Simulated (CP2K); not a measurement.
# InCl2O (SMILES [O][In]([Cl])[Cl]) at GFN1-xTB

Aim: the vertical doublet–quartet gap of InCl2O at GFN1-xTB, from 2 runs. 

The calculation is run with CP2K 2026.2.

4 further runs of the same task are left out: 3 that didn't finish, 1 set aside as unsound or not needed. Runs told in other sessions of the task aren't counted.

**1. The system as given**

InCl2O has 4 atoms, charge 0, and is taken as a doublet. SMILES: `[O][In]([Cl])[Cl]`. Geometry: relaxed at PBE0-D4/def2-TZVP.

Bond lengths: O1–In2 1.989 Å, In2–Cl3 2.293 Å, In2–Cl4 2.293 Å. Angles: O1–In2–Cl3 119.2°, O1–In2–Cl4 119.2°, Cl3–In2–Cl4 121.6°.

**2. The energy at GFN1-xTB**

molecule.xyz

```xyz
4

O      0.606300     1.014000     1.667600
In     0.031700     0.016000     0.045400
Cl     0.741600    -2.145000    -0.248200
Cl    -1.324100     1.054700    -1.485200
```

molecule.inp

```
&GLOBAL
  PROJECT molecule
  RUN_TYPE ENERGY
  PRINT_LEVEL MEDIUM
&END

&FORCE_EVAL
  METHOD QS
  &DFT
    MULTIPLICITY 2
    SPIN_POLARIZED T
    # Quickstep
    &QS
      METHOD XTB
      EPS_DEFAULT 1.0E-10
      &XTB
        GFN_TYPE 1
        CHECK_ATOMIC_CHARGES F
      &END
    &END
    # cluster boundary conditions
    &POISSON
      PERIODIC NONE
      POISSON_SOLVER ANALYTIC
    &END
    &SCF
      SCF_GUESS ATOMIC
      EPS_SCF 1.0E-07
      MAX_SCF 40
      &OT
        MINIMIZER CG
        PRECONDITIONER FULL_SINGLE_INVERSE
      &END
      &OUTER_SCF
        EPS_SCF 1.0E-07
        MAX_SCF 10
      &END
    &END
    # extra output
    &PRINT
      &MOMENTS
        PERIODIC F
        REFERENCE COM
        MAX_MOMENT 1
      &END
      &MO_CUBES
        NLUMO 3
        NHOMO -1
        WRITE_CUBE F
      &END
      &HIRSHFELD OFF
      &END
    &END
  &END
  &SUBSYS
    &CELL
      ABC 10.1 11.2 11.2
      PERIODIC NONE
    &END
    &TOPOLOGY
      COORD_FILE_NAME molecule.xyz
      COORD_FILE_FORMAT XYZ
      &CENTER_COORDINATES
      &END
    &END
  &END
&END
```

Command:

```sh
$ OMP_NUM_THREADS=1 cp2k.psmp molecule.inp > molecule.out
```

What it wrote:

```text
CP2K| version string:                                       CP2K version 2026.2
 CP2K| Input file name                                              molecule.inp

 GLOBAL| Basis set file name                                           BASIS_SET
 GLOBAL| Potential file name                                           POTENTIAL
 GLOBAL| Coordinate file name                                       molecule.xyz
 GLOBAL| Method name                                                        CP2K
 GLOBAL| Project name                                                   molecule
 GLOBAL| Run type                                                         ENERGY
 GLOBAL| FFT library                                                       FFTW3
 GLOBAL| Diagonalization library                                       ScaLAPACK
 GLOBAL| Global print level                                               MEDIUM
 GLOBAL| Total number of message passing processes                             1
 GLOBAL| Number of threads for this process                                    1
 GLOBAL| CPU model name                                                  UNKNOWN

 CELL| Volume [angstrom^3]:                                          1266.944000
 CELL| Vector a [angstrom]:      10.100     0.000     0.000   |a| =    10.100000
 CELL| Vector b [angstrom]:       0.000    11.200     0.000   |b| =    11.200000
 CELL| Vector c [angstrom]:       0.000     0.000    11.200   |c| =    11.200000
 CELL| Angle (b,c), alpha [degree]:                                    90.000000
 CELL| Angle (a,c), beta  [degree]:                                    90.000000
 CELL| Angle (a,b), gamma [degree]:                                    90.000000
 CELL| Numerically orthorhombic:                                             YES
 CELL| Periodicity                                                          NONE

 GENERATE|  Preliminary Number of Bonds generated:                             0
 GENERATE|  Achieved consistency in connectivity generation.

 xTB| Parameter file                                             xTB1_parameters
 xTB| Basis expansion STO-NG                                                   6
 xTB| Basis expansion STO-NG for Hydrogen                                      4
 xTB| Repulsive pair potential accuracy                               0.1000E-09
 xTB| Repulsive enhancement factor                                      0.000000
 xTB| Halogen interaction potential                                            T
 xTB| Halogen interaction potential cutoff radius                         20.000
 xTB| Nonbonded interactions                                                   F
 xTB| vdW potential type:                                              DFTD3(BJ)
 xTB| D3 Dispersion: Parameter                                         dftd3.dat
 xTB| Huckel constants ks kp kd                        1.850     2.250     2.000
 xTB| Huckel constants ksp k2sh                                  2.080     2.850
 xTB| Mataga-Nishimoto exponent                                            2.000
 xTB| Repulsion potential exponent                                         1.500
 xTB| Coordination number scaling kcn(s) kcn(p) kc     0.006    -0.003    -0.005
 xTB| Electronegativity scaling                                           -0.007
 xTB| Halogen potential scaling kxr kx2                          1.300     0.440
 xTB| SCC mixer:                                                       AUTO
 xTB| tblite accuracy:                                                 1.000E+00
 xTB| tblite SCC mixer damping:                                            0.400
 xTB| tblite SCC mixer iterations:                                           250
 xTB| tblite SCC mixer memory:                                               250
 xTB| tblite SCC mixer solver:                                         GVD
 xTB| tblite SCC mixer omega0:                                         1.000E-02
 xTB| tblite SCC mixer min weight:                                     1.000E+00
 xTB| tblite SCC mixer max weight:                                     1.000E+05
 xTB| tblite SCC mixer weight factor:                                  1.000E-02

 vdW POTENTIAL|                                                   Pair Potential
 vdW POTENTIAL|          DFT-D3 (Version 3.1)
 vdW POTENTIAL|          Potential Form: S. Grimme et al, JCP 132: 154104 (2010)
 vdW POTENTIAL|          BJ Damping: S. Grimme et al, JCC 32: 1456 (2011)
 vdW POTENTIAL|          Cutoff Radius [Bohr]:                             15.00
 vdW POTENTIAL|          s6 Scaling Factor:                               1.0000
 vdW POTENTIAL|          a1 Damping Factor:                               0.6300
 vdW POTENTIAL|          s8 Scaling Factor:                               2.4000
 vdW POTENTIAL|          a2 Damping Factor:                               5.0000
 vdW POTENTIAL|          Cutoff for CN calculation:                   0.1000E-05

 ATOMIC KIND INFORMATION

  1. Atomic kind: O                                     Number of atoms:       1

     Orbital Basis Set                                             Oxygen_STO-6G

       Number of orbital shell sets:                                           2
       Number of orbital shells:                                               2
       Number of primitive Cartesian functions:                               12
       Number of Cartesian basis functions:                                    4
       Number of spherical basis functions:                                    4
       Norm type:                                                              2

[... 119 lines left out ...]
  Step     Update method      Time    Convergence         Total energy    Change
[... 9 lines left out ...]
  Core Hamiltonian energy:                                    -14.72383250997490
  Repulsive potential energy:                                   0.02015999138031
  Electronic energy:                                            0.03625374958758
  DFTB3 3rd order energy:                                       0.00706754505129
  Dispersion energy:                                           -0.00138562084821
  Correction for halogen bonding:                               0.00000000000000

  Total energy:                                               -14.66173684480392

  outer SCF iter =    1 RMS gradient =   0.31E-04 energy =        -14.6617368448

  ----------------------------------- OT ---------------------------------------
  Minimizer      : CG                  : conjugate gradient
  Preconditioner : FULL_SINGLE_INVERSE : inversion of
                                         H + eS - 2*(Sc)(c^T*H*c+const)(Sc)^T
  Precond_solver : DEFAULT
  Line search    : 2PNT                : 2 energies, one gradient
  stepsize       :    0.08000000                  energy_gap     :    0.08000000
  eps_taylor     :   0.10000E-15                  max_taylor     :             4
  ----------------------------------- OT ---------------------------------------

  Step     Update method      Time    Convergence         Total energy    Change
  ------------------------------------------------------------------------------
     1 OT CG       0.80E-01    0.0     0.00002407       -14.6617369630 -1.18E-07
     - OT LS       0.22E+00    0.0                      -14.6617369900
     2 OT CG       0.22E+00    0.0     0.00001549       -14.6617370086 -4.56E-08
[... 21 lines of this table left out ...]
    13 OT CG       0.18E+00    0.0     0.00000010       -14.6617371552 -1.98E-12

  *** SCF run converged in    13 steps ***

  Core Hamiltonian energy:                                    -14.72381095148168
  Repulsive potential energy:                                   0.02015999138031
  Electronic energy:                                            0.03623031835702
  DFTB3 3rd order energy:                                       0.00706910744252
  Dispersion energy:                                           -0.00138562084821
  Correction for halogen bonding:                               0.00000000000000

  Total energy:                                               -14.66173715515004

  outer SCF iter =    2 RMS gradient =   0.97E-07 energy =        -14.6617371552
  outer SCF loop converged in   2 iterations or  104 steps

 MULLIKEN POPULATION ANALYSIS

 # Atom  Element  Kind  Atomic population (alpha,beta)   Net charge  Spin moment
      1   O          1           3.590280     2.841227    -0.431507     0.749053
      2   In         2           1.207944     1.207390     0.584666     0.000554
      3   Cl         3           3.600905     3.475668    -0.076572     0.125237
      4   Cl         3           3.600871     3.475715    -0.076587     0.125156
 # Total charge and spin        12.000000    11.000000    -0.000000

 TB_DIPOLE| Dipole type                                             non-periodic
 TB_DIPOLE| Ref. Point [Bohr]      10.02500901      11.41972855      10.13319961
 TB_DIPOLE| Moment [a.u.]          -0.37504723      -0.65143053      -1.05878674
 TB_DIPOLE| Moment [Debye]         -0.95327487      -1.65577110      -2.69116719
 TB_DIPOLE| Derivative [a.u.]       0.00000000       0.00000000       0.00000000

 -------------------------------------------------------------------------------
 ----                             MULTIGRID INFO                            ----
 -------------------------------------------------------------------------------
 total grid count     :          2352              cutoff [a.u.]            1.00

 PW_GRID| Information for grid number                                          2
 PW_GRID| Cutoff [a.u.]                                                      1.0
 PW_GRID| spherical cutoff:                                                   NO
 PW_GRID|   Bounds   1             -4       4                Points:           9
 PW_GRID|   Bounds   2             -4       4                Points:           9
 PW_GRID|   Bounds   3             -4       4                Points:           9
 PW_GRID| Volume element (a.u.^3)   11.73         Volume (a.u.^3)      8549.7620
 PW_GRID| Grid span                                                    FULLSPACE

 POISSON| Solver                                                        ANALYTIC
 POISSON| Periodicity                                                       NONE

  Eigenvalues of the occupied subspace spin            1
 ---------------------------------------------
      -0.92446479     -0.92212047     -0.72932653     -0.63834464
      -0.49851045     -0.49436428     -0.49051496     -0.47762053
      -0.47534370     -0.47441612     -0.47381534     -0.47127661
 Fermi Energy [eV] :  -12.824089

  Eigenvalues of the occupied subspace spin            2
 ---------------------------------------------
      -0.92446479     -0.92212047     -0.72932653     -0.63834464
      -0.49851045     -0.49436428     -0.49051496     -0.47762053
      -0.47534370     -0.47441612     -0.47381534
 Fermi Energy [eV] :  -12.893171

 ENERGY| Total FORCE_EVAL ( QS ) energy [hartree]            -14.661737155150041

 MEMORY| Estimated peak process memory [MiB]                                 152

 -------------------------------------------------------------------------------
 ----                             MULTIGRID INFO                            ----
 -------------------------------------------------------------------------------
 total grid count     :          4613              cutoff [a.u.]            1.00

 -------------------------------------------------------------------------------
 -                                                                             -
 -                                T I M I N G                                  -
 -                                                                             -
 -------------------------------------------------------------------------------
 SUBROUTINE                       CALLS  ASD         SELF TIME        TOTAL TIME
                                MAXIMUM       AVERAGE  MAXIMUM  AVERAGE  MAXIMUM
 CP2K                                 1  1.0    0.005    0.005    1.045    1.045
 qs_energies                          1  2.0    0.000    0.000    0.960    0.960
 scf_env_do_scf                       1  3.0    0.000    0.000    0.953    0.953
 scf_env_do_scf_inner_loop          104  4.0    0.006    0.006    0.924    0.924
 qs_scf_new_mos                     104  5.0    0.001    0.001    0.869    0.869
 qs_scf_loop_do_ot                  104  6.0    0.000    0.000    0.869    0.869
 ot_scf_mini                        104  7.0    0.001    0.001    0.808    0.808
 dbcsr_multiply_generic            2871  9.8    0.048    0.048    0.771    0.771
 ot_mini                            104  8.0    0.000    0.000    0.397    0.397
 qs_ot_get_derivative               106  9.0    0.000    0.000    0.353    0.353
 make_m2s                          5742 10.8    0.023    0.023    0.316    0.316
 qs_ot_get_p                        212  8.0    0.001    0.001    0.250    0.250
 multiply_cannon                   2871 10.8    0.135    0.135    0.223    0.223
 qs_ot_get_derivative_diag           78 10.0    0.001    0.001    0.221    0.221
 make_images                       5742 11.8    0.063    0.063    0.174    0.174
 -------------------------------------------------------------------------------

 -------------------------------------------------------------------------------
```

It took 1.3 s on 1 thread of Arm Neoverse V1, shared host.

(Continued in part 2 of 2.)
